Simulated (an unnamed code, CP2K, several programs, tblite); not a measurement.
Energy against volume for BeSiAs2, ordered on the zincblende lattice (P-4m2) with 8 atoms a cell, at fixed shape and fractional coordinates, computed by several methods (PBE and r2SCAN, where shown, with plane waves in the unnamed code); the cell shown is that of r2SCAN. With free coordinates or axes held, a curve is too stiff, and on another method's shape its minimum isn't the method's own volume. The symmetry is P-4m2 (No. 115, tetragonal); a = 3.816 Å, c = 10.543 Å in the conventional setting, 19.19 Å³ an atom. Around Be lie 4 As at 2.22–2.29 Å; around As lie 4 Be at 2.22 Å; around As lie 2 Be at 2.29 Å and 2 Si at 2.35 Å; around Si lie 4 As at 2.35–2.42 Å; around As lie 4 Si at 2.42 Å. Note: simulated data, non-magnetic, for a generated structure that need not be the stable one. Energies count from each curve's lowest point; fits are third-order Birch-Murnaghan.

```cif
data_structure
_symmetry_space_group_name_H-M 'P-4m2'
_symmetry_Int_Tables_number 115
_cell_length_a 3.8156
_cell_length_b 3.8156
_cell_length_c 10.5433
_cell_angle_alpha 90.000
_cell_angle_beta 90.000
_cell_angle_gamma 90.000
_cell_volume 153.50
loop_
_atom_site_label
_atom_site_type_symbol
_atom_site_symmetry_multiplicity
_atom_site_Wyckoff_symbol
_atom_site_fract_x
_atom_site_fract_y
_atom_site_fract_z
_atom_site_occupancy
Be1 Be 2 g 0.50000 0.00000 0.89273 1
As1 As 1 b 0.50000 0.50000 0.00000 1
As2 As 2 e 0.00000 0.00000 0.22812 1
Si1 Si 2 g 0.50000 0.00000 0.35908 1
As3 As 1 c 0.50000 0.50000 0.50000 1
```

light PBE (260 eV, its own mesh), on the shape of the cell shown:
```tsv
V (Å³/atom)	E (meV/atom)
17.652	49.69
18.420	20.12
19.187	0.82
19.955	0.00
20.722	11.52
21.490	31.57
```
The points scatter about a smooth fit, as a low cutoff and a light mesh can make them, so no fit is quoted.

**Question.** GFN1-xTB (tblite), on the shape of the cell shown, as a cluster of 72 atoms at the zone centre, gives
```tsv
V (Å³/atom)	E (meV/atom)
16.885	43.88
18.036	0.00
19.187	2.59
20.338	37.39
21.490	94.84
```
What equilibrium volume and bulk modulus follow?

**Answer.** V₀ = 18.52 Å³ an atom and B₀ = 88 GPa.

PBE/DZVP (CP2K), on the shape of the cell shown:

| V (Å³/atom) | E (meV/atom) |
| --- | --- |
| 16.885 | 135.01 |
| 18.036 | 43.49 |
| 19.187 | 0.00 |
| 20.338 | 5.41 |
| 21.490 | 24.64 |

The points scatter about a smooth fit, so no fit is quoted.

GFN2-xTB (tblite), on the shape of the cell shown, as a cluster of 72 atoms at the zone centre:
```
V (Å³/atom)  E (meV/atom)
     16.885        115.17
     18.036         37.98
     19.187          4.10
     20.338          0.00
     21.490         16.76
```
V₀ = 19.94 Å³ an atom and B₀ = 56 GPa.

PBE, on the shape of its own relaxed cell:
```tsv
V (Å³/atom)	E (meV/atom)
18.382	17.78
18.968	4.21
19.555	0.00
20.142	3.76
20.728	14.34
```
V₀ = 19.56 Å³ an atom and B₀ = 72 GPa.

Wall time of the runs, where recorded: PBE single point in the unnamed code (11 runs, 8 atoms), 1.5 to 6.2 s each on 2 threads. They ran on Arm Neoverse V2. The hosts were shared, and the unnamed code was a development build.
